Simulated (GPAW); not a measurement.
The system is SiO.

```
CELL_PARAMETERS angstrom
2.80697 0.00000 0.00000
0.00000 2.80697 0.00000
0.00000 0.00000 2.80697
ATOMIC_POSITIONS crystal
Si 0.00000 0.00000 0.00000
O 0.50000 0.50000 0.50000
```

The cell was built by a generator and needn't be a form met in nature.

```yaml
Program: GPAW 26.7.0
Task: relaxation of cell and atoms
Functional: PBEsol
Potentials_or_basis: PAW data sets generated in the run's folder for this functional
Cutoff: 800 eV
Basis: pw
k_mesh: 9 × 9 × 9
Occupations: fermi-dirac, width 0.05 eV
Spin: no spin polarisation
```

At the start: pressure -4.5 GPa; volume 11.06 Å³/atom.

Question: How do energy, volume and symmetry change on relaxing?

Answer: Over 3 steps the energy falls by 4.8 meV/atom and the volume is 10.69 Å³/atom (-3.4 %); space group Pm-3m (No. 221, to 0.05 Å).

The path:
| step | energy change (eV) | largest force (eV/Å) | pressure (GPa) | volume (Å³) |
| --- | --- | --- | --- | --- |
| 1 | 0.0000 | 0.0000 | -4.49 | 22.12 |
| 2 | -0.0036 | 0.0000 | -3.64 | 21.97 |
| 3 | -0.0096 | 0.0000 | 0.07 | 21.37 |

Final structure:
```
Si O
1.0
     2.77519    0.00000    0.00000
     0.00000    2.77519    0.00000
     0.00000    0.00000    2.77519
Si O
1 1
Direct
  0.00000 0.00000 0.00000
  0.50000 0.50000 0.50000
```

Caveat: the real-space grid changes only in steps as the cell moves.

Timing: the PBEsol cell relaxation behind this (2 atoms in its input) took 26 s (wall time) on one thread of Arm Neoverse V1. The host was shared, so the time is rough.
